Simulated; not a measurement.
# Hf3Pb2: a trial structure relaxed, part 2 of 3

Where does this trial cell of Hf3Pb2 go when cell and atoms are let free?

DFT PBE, scalar-relativistic, plane waves, PAW.

**3. A loose first relaxation**

Contents of input.yaml:

```yaml
crystal:
  lattice:
    - [4.17510117, 0.0, 0.0]
    - [0.0, 4.17510117, 0.0]
    - [0.0, 0.0, 4.17510117]
  atoms:
    - { symbol: Hf, position: [0.0, 0.5, 0.5] }
    - { symbol: Hf, position: [0.5, 0.0, 0.5] }
    - { symbol: Hf, position: [0.5, 0.5, 0.0] }
    - { symbol: Pb, position: [0.0, 0.0, 0.0] }
    - { symbol: Pb, position: [0.5, 0.5, 0.5] }
basis:
  ecutwfc: 420
kpoints:
  mp_grid: { grid: [4, 4, 4] }
hamiltonian:
  xc: pbe
scf:
  occupations: { method: gaussian, width: 0.1 }
  lower_state_search: "off"
output:
  forces: true
  stress: true
  eigenvalues: true
relax:
  adjacent_minimum: "off"
  f_tol: 0.04
  max_steps: 70
  cell: { stress_tol: 0.4 }
```

Started as:

```sh
$ dft run input.yaml --threads 1 --pin off --max-ram 2048MiB --backend cpu --events-out ev --progress --plain --runs-dir out
```

Log:

```text
Warning: RAYON_NUM_THREADS=1 ignored (pool sized by the plan → 1); use --threads N
Engine: dft, aarch64-unknown-linux-gnu
Pseudopotentials: kind: paw
Pseudopotential: Hf, paw, valence charge 26, recommended cutoff 420 eV (normal), Hf.paw
Pseudopotential: Pb, paw, valence charge 14, recommended cutoff 420 eV (normal), Pb.paw
Functional definition: PBE
  parameter kappa = 0.804
  parameter beta = 0.06672455060314922
  exchange = pbe_x(kappa = kappa, mu = beta*pi^2/3)
  correlation = pbe_c(beta = beta)
Crystal: 5 atoms, lattice volume = 72.778 Å³
Basis set: ecut = 420 eV, 1365 PW (Γ), exchange–correlation on 60×60×60 points (8 copies of the dense FFT grid, shifted against one another)
Bands: 64, of which v1, the nominal top of the filled ones, is band 53 counted from 1 (52 counted from 0)
Symmetry: 48 space group operations
Space group: Pm-3m (ITA 221), of the structure as read, at distance tolerance 4.2e-5 Å
k-points: 10 of 64
Non-local potential: Hf, projectors of the file, l = 0: 3, l = 1: 2, l = 2: 2, l = 3: 3
Non-local potential: Pb, projectors of the file, l = 0: 2, l = 1: 2, l = 2: 2, l = 3: 2
PAW form: soft (Blöchl's): semilocal exchange-correlation on the pseudo side does not see the compensation charge
PAW one-centre angular grid: Hf, 590 points (default); XC on 64 Gauss nodes
PAW one-centre angular grid: Pb, 590 points (default); XC on 64 Gauss nodes
Initial density: superposition of atomic densities (neutral atoms: chi_scale 0, normalization atom), corrected by the library's trained network
Initial wavefunctions: pseudopotential atomic-orbital guess
Functional: x = pbe(κ = 0.804, μ = 0.2195149727645171), c = pbe(β = 0.06672455060314922)
SCF iter   1: F=—  HF=-70941.036832 eV  |F-HF|=—  |Δ(HF+E_count)|=         —  Δρ=1.77e-2  dr2=2.49e-1  ethr=1.77e-3  ⟨swp⟩=10.2  Hψ=3531  notcnv=0  defer=2
preconditioner: auto → Kerker (q_TF=auto, 2.905 Å⁻¹)  [metal: Δε(μ)=0.066 eV  Ē_g=19.166 eV  σ=0.100 eV  W_gap=0.36  n_scr=26 (ndim 8)  ℏωp=43.5 eV  f_vac=0.000  D(μ)=2.53/eV (n_scr^D=18)]
SCF iter   2: F=—  HF=-70940.941521 eV  |F-HF|=—  |Δ(HF+E_count)|=   9.53e-2  Δρ=9.97e-3  dr2=1.05e-1  ethr=2.35e-4  ⟨swp⟩=2.2  Hψ=1247  notcnv=0  defer=23
SCF iter   3: F=—  HF=-70940.912949 eV  |F-HF|=—  |Δ(HF+E_count)|=   2.86e-2  Δρ=3.14e-3  dr2=1.43e-2  ethr=9.90e-5  ⟨swp⟩=3.0  Hψ=1191  notcnv=0  defer=23
SCF iter   4: F=—  HF=-70940.910342 eV  |F-HF|=—  |Δ(HF+E_count)|=   2.61e-3  Δρ=1.77e-3  dr2=4.17e-3  ethr=1.35e-5  ⟨swp⟩=3.0  Hψ=1250  notcnv=0  defer=24
SCF iter   5: F=—  HF=-70940.906670 eV  |F-HF|=—  |Δ(HF+E_count)|=   3.67e-3  Δρ=6.02e-4  dr2=3.15e-4  ethr=3.94e-6  ⟨swp⟩=3.1  Hψ=1220  notcnv=0  defer=24
SCF iter   6: F=—  HF=-70940.906661 eV  |F-HF|=—  |Δ(HF+E_count)|=   8.32e-6  Δρ=1.82e-4  dr2=1.63e-5  ethr=2.97e-7  ⟨swp⟩=3.2  Hψ=1280  notcnv=0  defer=24
SCF iter   7: F=—  HF=-70940.906723 eV  |F-HF|=—  |Δ(HF+E_count)|=   6.21e-5  Δρ=2.98e-5  dr2=8.13e-7  ethr=1.54e-8  ⟨swp⟩=3.2  Hψ=1271  notcnv=0  defer=26
SCF iter   8: F=—  HF=-70940.906724 eV  |F-HF|=—  |Δ(HF+E_count)|=   2.25e-7  Δρ=1.01e-5  dr2=5.11e-8  ethr=9.43e-11  ⟨swp⟩=17.3  Hψ=4837  notcnv=0
SCF iter   9: F=-70940.906724 eV  HF=-70940.906724 eV  |F-HF|=1.47e-9  |Δ(HF+E_count)|=   3.81e-8  Δρ=2.63e-6  dr2=3.11e-9  ethr=4.82e-11  ⟨swp⟩=5.7  Hψ=2852  notcnv=0
SCF 1 converged in 9 iterations: F = -70940.906724 eV  dr2 = 3.11e-9
relax step   1: F+E_penalty+E_count = -70940.90672360 eV  Δ(F+E_penalty+E_count) = +0.000e0 eV  max|allowed force component| = 5.705e-28 eV/Å  Δτ_max = 0.0000 Å  P = +227.221 GPa  Ω = 72.778 Å³  (9 SCF iters, dr2 threshold 1.00e-7 eV, accepted)
Crystal: 5 atoms, lattice volume = 83.949 Å³
Basis set: ecut = 420 eV, 1647 PW (Γ), exchange–correlation on 60×60×60 points (8 copies of the dense FFT grid, shifted against one another)
Initial density: handed on by an earlier stage of this run
Initial wavefunctions: those handed on with the density
iter 1 solved again at ethr=6.69e-4 eV; its pass at ethr=3.10e-3 eV (dr2=7.09e-1 eV) is discarded
SCF iter   1: F=—  HF=-70953.543067 eV  |F-HF|=—  |Δ(HF+E_count)|=         —  Δρ=1.89e-2  dr2=7.16e-1  ethr=6.69e-4  ⟨swp⟩=2.0  Hψ=4006  notcnv=0
preconditioner: auto → Resta (q_TF=auto, 2.836 Å⁻¹)  ε∞=5.8  [insulator: Δε(μ)=0.305 eV  Ē_g=18.510 eV  σ=0.100 eV  W_gap=0.94  n_scr=26 (ndim 8)  ℏωp=40.5 eV  f_vac=0.000  D(μ)=1.02/eV (n_scr^D=6)  ε∞_Penn≈5.8]
SCF iter   2: F=—  HF=-70953.373407 eV  |F-HF|=—  |Δ(HF+E_count)|=   1.70e-1  Δρ=1.13e-2  dr2=2.53e-1  ethr=6.69e-4  ⟨swp⟩=3.1  Hψ=871  notcnv=0
SCF iter   3: F=—  HF=-70953.290751 eV  |F-HF|=—  |Δ(HF+E_count)|=   8.27e-2  Δρ=2.51e-3  dr2=4.38e-3  ethr=2.38e-4  ⟨swp⟩=3.2  Hψ=1266  notcnv=0  defer=5
SCF iter   4: F=—  HF=-70953.285942 eV  |F-HF|=—  |Δ(HF+E_count)|=   4.81e-3  Δρ=1.34e-3  dr2=1.20e-3  ethr=4.13e-6  ⟨swp⟩=2.8  Hψ=1252  notcnv=0  defer=6
SCF iter   5: F=—  HF=-70953.285447 eV  |F-HF|=—  |Δ(HF+E_count)|=   4.94e-4  Δρ=3.04e-4  dr2=1.37e-4  ethr=1.13e-6  ⟨swp⟩=2.3  Hψ=1077  notcnv=0  defer=6
SCF iter   6: F=—  HF=-70953.285438 eV  |F-HF|=—  |Δ(HF+E_count)|=   9.06e-6  Δρ=1.05e-4  dr2=8.64e-6  ethr=1.30e-7  ⟨swp⟩=2.7  Hψ=1107  notcnv=0  defer=6
SCF iter   7: F=-70953.285436 eV  HF=-70953.285437 eV  |F-HF|=2.72e-7  |Δ(HF+E_count)|=   1.56e-6  Δρ=2.01e-5  dr2=3.76e-7  ethr=4.72e-10  ⟨swp⟩=12.0  Hψ=4163  notcnv=0
SCF 2 converged in 7 iterations: F = -70953.285436 eV  dr2 = 3.76e-7
relax step   2: F+E_penalty+E_count = -70953.28543628 eV  Δ(F+E_penalty+E_count) = -1.238e1 eV  max|allowed force component| = 1.367e-29 eV/Å  Δτ_max = 0.0000 Å  P = +137.633 GPa  Ω = 83.949 Å³  energy of the carried Pulay correction = -2.410e-2 eV  (7 SCF iters, dr2 threshold 5.00e-7 eV, accepted)
Crystal: 5 atoms, lattice volume = 96.209 Å³
Basis set: ecut = 420 eV, 1863 PW (Γ), exchange–correlation on 60×60×60 points (8 copies of the dense FFT grid, shifted against one another)
iter 1 solved again at ethr=5.71e-4 eV; its pass at ethr=3.10e-3 eV (dr2=6.05e-1 eV) is discarded
SCF iter   1: F=—  HF=-70961.622380 eV  |F-HF|=—  |Δ(HF+E_count)|=         —  Δρ=1.54e-2  dr2=6.13e-1  ethr=5.71e-4  ⟨swp⟩=1.5  Hψ=3641  notcnv=0
preconditioner: auto → Resta (q_TF=auto, 2.773 Å⁻¹)  ε∞=5.4  [insulator: Δε(μ)=0.134 eV  Ē_g=17.984 eV  σ=0.100 eV  W_gap=0.65  n_scr=32 (ndim 8)  ℏωp=37.9 eV  f_vac=0.000  D(μ)=1.76/eV (n_scr^D=6)  ε∞_Penn≈5.4]
SCF iter   2: F=—  HF=-70961.477511 eV  |F-HF|=—  |Δ(HF+E_count)|=   1.45e-1  Δρ=9.19e-3  dr2=2.10e-1  ethr=5.71e-4  ⟨swp⟩=3.1  Hψ=863  notcnv=0
SCF iter   3: F=—  HF=-70961.410843 eV  |F-HF|=—  |Δ(HF+E_count)|=   6.67e-2  Δρ=1.96e-3  dr2=3.61e-3  ethr=1.98e-4  ⟨swp⟩=3.1  Hψ=1249  notcnv=0  defer=2
SCF iter   4: F=—  HF=-70961.406482 eV  |F-HF|=—  |Δ(HF+E_count)|=   4.36e-3  Δρ=1.08e-3  dr2=9.38e-4  ethr=3.41e-6  ⟨swp⟩=3.4  Hψ=1585  notcnv=0  defer=4
SCF iter   5: F=—  HF=-70961.406265 eV  |F-HF|=—  |Δ(HF+E_count)|=   2.18e-4  Δρ=2.75e-4  dr2=9.17e-5  ethr=8.85e-7  ⟨swp⟩=2.1  Hψ=1175  notcnv=0  defer=4
SCF iter   6: F=—  HF=-70961.406042 eV  |F-HF|=—  |Δ(HF+E_count)|=   2.22e-4  Δρ=7.85e-5  dr2=6.89e-6  ethr=8.65e-8  ⟨swp⟩=2.5  Hψ=1049  notcnv=0  defer=4
SCF iter   7: F=-70961.406040 eV  HF=-70961.406040 eV  |F-HF|=1.06e-7  |Δ(HF+E_count)|=   2.52e-6  Δρ=1.69e-5  dr2=3.16e-7  ethr=4.72e-10  ⟨swp⟩=11.0  Hψ=3913  notcnv=0
SCF 3 converged in 7 iterations: F = -70961.406040 eV  dr2 = 3.16e-7
relax step   3: F+E_penalty+E_count = -70961.40603985 eV  Δ(F+E_penalty+E_count) = -8.121e0 eV  max|allowed force component| = 2.127e-28 eV/Å  Δτ_max = 0.0000 Å  P = +79.882 GPa  Ω = 96.209 Å³  energy of the carried Pulay correction = -4.691e-2 eV  (7 SCF iters, dr2 threshold 5.00e-7 eV, accepted)
[... from here on, the SCF cycles and remarks between the steps are left out ...]
relax step   4: F+E_penalty+E_count = -70966.33183497 eV  Δ(F+E_penalty+E_count) = -4.926e0 eV  max|allowed force component| = 3.566e-29 eV/Å  Δτ_max = 0.0000 Å  P = +41.458 GPa  Ω = 109.607 Å³  energy of the carried Pulay correction = -6.840e-2 eV  (7 SCF iters, dr2 threshold 5.00e-7 eV, accepted)
relax step   5: F+E_penalty+E_count = -70968.80351791 eV  Δ(F+E_penalty+E_count) = -2.472e0 eV  max|allowed force component| = 1.278e-29 eV/Å  Δτ_max = 0.0000 Å  P = +13.432 GPa  Ω = 124.585 Å³  energy of the carried Pulay correction = -8.909e-2 eV  (8 SCF iters, dr2 threshold 5.00e-7 eV, accepted)
relax step   6: F+E_penalty+E_count = -70969.16644871 eV  Δ(F+E_penalty+E_count) = -3.629e-1 eV  max|allowed force component| = 1.832e-28 eV/Å  Δτ_max = 0.0000 Å  P = +0.625 GPa  Ω = 133.300 Å³  energy of the carried Pulay correction = -9.981e-2 eV  (7 SCF iters, dr2 threshold 5.00e-7 eV, accepted)
relax step   7: F+E_penalty+E_count = -70969.16679765 eV  Δ(F+E_penalty+E_count) = -3.489e-4 eV  max|allowed force component| = 1.767e-29 eV/Å  Δτ_max = 0.0000 Å  P = -0.002 GPa  Ω = 133.757 Å³  energy of the carried Pulay correction = -1.003e-1 eV  (6 SCF iters, dr2 threshold 5.00e-7 eV, accepted)
relax step   8: F+E_penalty+E_count = -70970.22554659 eV  Δ(F+E_penalty+E_count) = -1.059e0 eV  max|allowed force component| = 2.482e-29 eV/Å  Δτ_max = 0.0000 Å  P = +11.751 GPa  Ω = 133.757 Å³  stress off target by 1.18e1 GPa  SCF on the basis re-selected at this cell (its energy is not comparable with the rows above)  (9 SCF iters)
relax step   9: F+E_penalty+E_count = -70970.69600525 eV  Δ(F+E_penalty+E_count) = -4.705e-1 eV  max|allowed force component| = 1.951e-29 eV/Å  Δτ_max = 0.0000 Å  P = +5.763 GPa  Ω = 142.520 Å³  energy of the carried Pulay correction = -1.694e-3 eV  (8 SCF iters, dr2 threshold 5.00e-7 eV, accepted)
relax step  10: F+E_penalty+E_count = -70970.88122012 eV  Δ(F+E_penalty+E_count) = -1.852e-1 eV  max|allowed force component| = 2.898e-29 eV/Å  Δτ_max = 0.0000 Å  P = +0.759 GPa  Ω = 152.103 Å³  energy of the carried Pulay correction = -3.742e-3 eV  (8 SCF iters, dr2 threshold 5.00e-7 eV, accepted)
relax step  11: F+E_penalty+E_count = -70970.88496980 eV  Δ(F+E_penalty+E_count) = -3.750e-3 eV  max|allowed force component| = 3.736e-28 eV/Å  Δτ_max = 0.0000 Å  P = +0.086 GPa  Ω = 153.670 Å³  energy of the carried Pulay correction = -4.096e-3 eV  (6 SCF iters, dr2 threshold 5.00e-7 eV, accepted)
iter 1 solved again at ethr=5.04e-8 eV; its pass at ethr=3.10e-3 eV (dr2=5.34e-5 eV) is discarded
SCF iter   1: F=—  HF=-70970.888132 eV  |F-HF|=—  |Δ(HF+E_count)|=         —  Δρ=1.77e-4  dr2=8.60e-6  ethr=5.04e-8  ⟨swp⟩=3.9  Hψ=4107  notcnv=0
preconditioner: auto → Kerker (q_TF=auto, 2.565 Å⁻¹)  [metal: Δε(μ)=0.013 eV  Ē_g=13.284 eV  σ=0.100 eV  W_gap=0.07  n_scr=32 (ndim 8)  ℏωp=27.1 eV  f_vac=0.000  D(μ)=7.74/eV (n_scr^D=80)]
SCF iter   2: F=—  HF=-70970.888131 eV  |F-HF|=—  |Δ(HF+E_count)|=   1.09e-6  Δρ=9.16e-5  dr2=2.56e-6  ethr=8.12e-9  ⟨swp⟩=2.1  Hψ=1172  notcnv=0
SCF iter   3: F=—  HF=-70970.888133 eV  |F-HF|=—  |Δ(HF+E_count)|=   1.81e-6  Δρ=4.96e-5  dr2=6.37e-7  ethr=2.42e-9  ⟨swp⟩=2.5  Hψ=1121  notcnv=0
SCF iter   4: F=—  HF=-70970.888134 eV  |F-HF|=—  |Δ(HF+E_count)|=   9.41e-7  Δρ=7.02e-6  dr2=4.44e-8  ethr=6.01e-10  ⟨swp⟩=2.1  Hψ=1068  notcnv=0
SCF iter   5: F=—  HF=-70970.888134 eV  |F-HF|=—  |Δ(HF+E_count)|=   1.13e-8  Δρ=7.98e-7  dr2=3.40e-9  ethr=4.19e-11  ⟨swp⟩=2.1  Hψ=1078  notcnv=0
SCF iter   6: F=-70970.888134 eV  HF=-70970.888134 eV  |F-HF|=6.69e-10  |Δ(HF+E_count)|=  4.07e-10  Δρ=3.70e-7  dr2=6.74e-10  ethr=3.02e-12  ⟨swp⟩=7.0  Hψ=2595  notcnv=0
SCF 12 converged in 6 iterations: F = -70970.888134 eV  dr2 = 6.74e-10
relax step  12: F+E_penalty+E_count = -70970.88813368 eV  Δ(F+E_penalty+E_count) = -3.164e-3 eV  max|allowed force component| = 1.980e-28 eV/Å  Δτ_max = 0.0000 Å  P = +0.073 GPa  Ω = 153.670 Å³  stress off target by 7.28e-2 GPa  SCF on the basis re-selected at this cell (its energy is not comparable with the rows above)  (6 SCF iters)
basis re-selected at this cell: Δ(F+E_penalty+E_count) = -3.164e-3 eV, ΔP = -0.013 GPa vs the last step (what re-selecting the basis moved, of the pressure what is left beyond the Pulay correction that the steps carried, after the strain that the cell walked since its last selection, with what the two solves' SCF thresholds leave and, on support functions, any second-order correction that the steps lacked; it is no measure of the basis error at this ecutwfc). This SCF's stress stands 7.28e-2 GPa from its target on what of the cell is left free (relax.cell.stress_tol is 4.00e-1 GPa) and its largest allowed force component is 1.98e-28 eV/Å (relax.f_tol is 4.00e-2 eV/Å): within both
SCF converged after 6 iterations
Free energy (F): -70970.888134 eV
Harris-Foulkes:  -70970.888134 eV  (|F-HF|=6.69e-10)
Internal energy: -70970.849450 eV  (E = F + TS)
E sigma→0 (E₀):  -70970.868792 eV
Entropy (-TS):   -0.038684 eV (-7.737 meV/atom)
Fermi energy:    12.724870 eV
--- Per-component energies (eV) ---
  E_band       = -566.665564
  E_kinetic    = 1844.208416
  E_local      = -22139.761897  (includes V_loc(G=0)·N_el)
  E_nonlocal   = -3036.547699
  E_hartree    = 10108.932858
  E_xc         = -1332.826557
  E_vxc        = -1052.628646  (∫ρ·V_xc dr)
  E_paw        = -41595.145703  (= ΣΔE_a)
  E_vpaw       = 3600.195668  (= ΣTr[D̂ρ^β])
  E_aug_tail   = 0.000092  (compensation charges beyond the density's cutoff)
  E_ewald      = -14819.708961
  E_smearing   = -0.038684  (= −TS)
  E_closure    = 0.000000  (closes the sum)
  Σ components = -70970.888134   (vs F -70970.888134, Δ=0.00e0)
--- Forces (eV/Å), atoms counted from 1 ---
  atom   1  Hf    -0.00000000    -0.00000000     0.00000000
  atom   2  Hf    -0.00000000     0.00000000    -0.00000000
  atom   3  Hf    -0.00000000     0.00000000    -0.00000000
  atom   4  Pb     0.00000000     0.00000000     0.00000000
  atom   5  Pb     0.00000000     0.00000000    -0.00000000
  max |Σ_I F_I| component: 6.57e-29 eV/Å
--- Stress (GPa, compression-positive) ---
        0.072811      -0.000000      -0.000000
       -0.000000       0.072811      -0.000000
        0.000000      -0.000000       0.072811
  P = ⅓ Tr σ = 0.0728 GPa (0.728 kbar)
--- Band table (eV; the first three rows and the last of 10) ---
  k-point 0: bands = ["-50.4774", "-50.4728", "-50.4728", "-19.1539", "-19.1539", "-19.1539", "-19.0985", "-19.0985", "-19.0985", "-19.0668", "-19.0668", "-19.0668", "-4.9237", "-4.9237", "-4.6073", "-4.6073", "-4.6073", "-3.9310", "-3.9310", "-3.9310", "-3.9259", "-3.9259", "-0.4998", "-0.4998", "-0.4998", "-0.4965", "-0.4965", "-0.4965", "-0.4448", "-0.4341", "-0.4341", "-0.4315", "-0.4315", "-0.4315", "-0.4178", "-0.4178", "-0.4178", "-0.4100", "-0.4100", "-0.4100", "-0.4078", "-0.4078", "-0.4078", "1.6486", "4.4884", "10.8091", "10.8091", "10.8091", "11.3015", "11.3015", "11.6442", "11.7574", "11.7574", "11.7574", "13.9242", "13.9242", "13.9242", "14.0946", "14.0946", "14.0946", "14.8926", "14.8926", "15.6566", "15.6902"]
  k-point 1: bands = ["-50.4768", "-50.4732", "-50.4728", "-19.1518", "-19.1472", "-19.1472", "-19.1008", "-19.1008", "-19.0988", "-19.0876", "-19.0717", "-19.0717", "-4.9236", "-4.8454", "-4.6071", "-4.5996", "-4.5996", "-3.9311", "-3.9310", "-3.9310", "-3.9254", "-3.9239", "-0.4999", "-0.4992", "-0.4992", "-0.4969", "-0.4969", "-0.4965", "-0.4434", "-0.4354", "-0.4342", "-0.4313", "-0.4313", "-0.4309", "-0.4163", "-0.4159", "-0.4159", "-0.4096", "-0.4095", "-0.4095", "-0.4083", "-0.4060", "-0.4060", "1.9406", "4.5297", "9.4172", "10.5479", "10.6715", "10.6715", "11.4779", "11.4779", "11.6987", "11.8616", "12.0591", "13.7197", "13.7427", "13.7427", "13.8406", "14.6914", "14.9979", "15.0410", "15.0410", "15.6277", "15.6277"]
  k-point 2: bands = ["-50.4759", "-50.4739", "-50.4728", "-19.1473", "-19.1385", "-19.1385", "-19.1108", "-19.1053", "-19.1053", "-19.0991", "-19.0765", "-19.0765", "-4.9235", "-4.7680", "-4.6069", "-4.5918", "-4.5918", "-3.9312", "-3.9309", "-3.9309", "-3.9249", "-3.9219", "-0.5000", "-0.4981", "-0.4981", "-0.4979", "-0.4979", "-0.4965", "-0.4413", "-0.4373", "-0.4342", "-0.4311", "-0.4311", "-0.4303", "-0.4155", "-0.4148", "-0.4148", "-0.4093", "-0.4093", "-0.4089", "-0.4086", "-0.4030", "-0.4030", "2.3181", "4.5108", "8.7784", "9.4165", "10.5347", "10.5347", "11.2667", "11.2667", "11.9905", "12.4914", "12.7220", "13.1766", "13.4736", "13.5748", "13.7838", "13.7838", "14.9645", "15.4742", "15.4742", "15.6929", "15.9649"]
  k-point 9: bands = ["-50.4739", "-50.4739", "-50.4739", "-19.2253", "-19.1404", "-19.1404", "-19.1404", "-19.1077", "-19.1077", "-19.0709", "-19.0709", "-19.0709", "-4.6777", "-4.6777", "-4.5770", "-4.5770", "-4.5770", "-3.9334", "-3.9334", "-3.9334", "-3.9199", "-3.9199", "-0.5000", "-0.5000", "-0.5000", "-0.4962", "-0.4962", "-0.4962", "-0.4516", "-0.4373", "-0.4373", "-0.4373", "-0.4352", "-0.4352", "-0.4211", "-0.4033", "-0.4033", "-0.4033", "-0.4030", "-0.4030", "-0.4030", "-0.3753", "-0.3753", "3.7042", "4.7681", "7.9181", "7.9181", "7.9181", "10.9442", "10.9442", "10.9442", "12.7066", "12.7066", "12.7066", "12.9004", "12.9004", "12.9004", "13.3681", "14.5552", "14.5552", "15.4521", "15.4521", "15.4521", "15.5528"]
--- Relaxed structure (10 steps of the walk, 10 accepted, 2 SCFs on fresh bases) ---
  F+E_penalty+E_count = -70970.88813368 eV   max|allowed force component| = 1.980e-28 eV/Å   (the final SCF, on the basis selected at the relaxed cell)
  cell:  # Å, volume = 153.6705 Å³
    - [5.35628229550579, 5.1844629778986605e-33, -6.259272319258517e-33]
    - [2.3196421856226478e-33, 5.35628229550579, 4.413589455887416e-34]
    - [-5.1679120174390826e-33, 5.61729567112944e-35, 5.35628229550579]
  atoms:
    - { symbol: Hf, position: [1.076341950383416e-35, 0.49999999999999994, 0.49999999999999994] }
    - { symbol: Hf, position: [0.49999999999999994, 1.5376313578298468e-35, 0.49999999999999994] }
    - { symbol: Hf, position: [0.49999999999999994, 0.49999999999999994, -7.688156789175284e-36] }
    - { symbol: Pb, position: [-1.1993524592641894e-34, 7.688156789373232e-35, 1.5376313579212388e-35] }
    - { symbol: Pb, position: [0.49999999999999994, 0.49999999999999994, 0.49999999999999994] }
```

Run time: 70 s. Hardware: 1 thread of Arm Neoverse V1, shared host; peak memory 0.43 GiB.

The steps of the relaxation:

```csv
step,E - E(step 1) (eV/cell),largest force component (eV/Å),pressure (GPa),volume (Å³)
1,0.0000,0.0000,227.22,72.78
2,-12.3787,0.0000,137.63,83.95
3,-20.4993,0.0000,79.88,96.21
4,-25.4251,0.0000,41.46,109.61
5,-27.8968,0.0000,13.43,124.59
6,-28.2597,0.0000,0.63,133.30
7,-28.2601,0.0000,0.00,133.76
8,-29.3188,0.0000,11.75,133.76
9,-29.7893,0.0000,5.76,142.52
10,-29.9745,0.0000,0.76,152.10
11,-29.9782,0.0000,0.09,153.67
12,-29.9814,0.0000,0.07,153.67
```

Step 1 is the start. Steps 8, 12 each repeat the geometry before them on a plane-wave basis chosen anew, so the energy can jump there without any move.

|  | before | after | change |
| --- | --- | --- | --- |
| a (Å) | 4.175 | 5.356 | +28.3 % |
| b (Å) | 4.175 | 5.356 | +28.3 % |
| c (Å) | 4.175 | 5.356 | +28.3 % |
| volume (Å³/atom) | 14.56 | 30.73 | +111.1 % |
| shortest distance (Å) | 2.088 | 2.678 | +28.3 % |
| space group (0.01 Å) | Pm-3m | Pm-3m | same |

The run keeps the 48 symmetry operations of the start, so it could not have lowered the symmetry.

(Continued in part 3 of 3.)
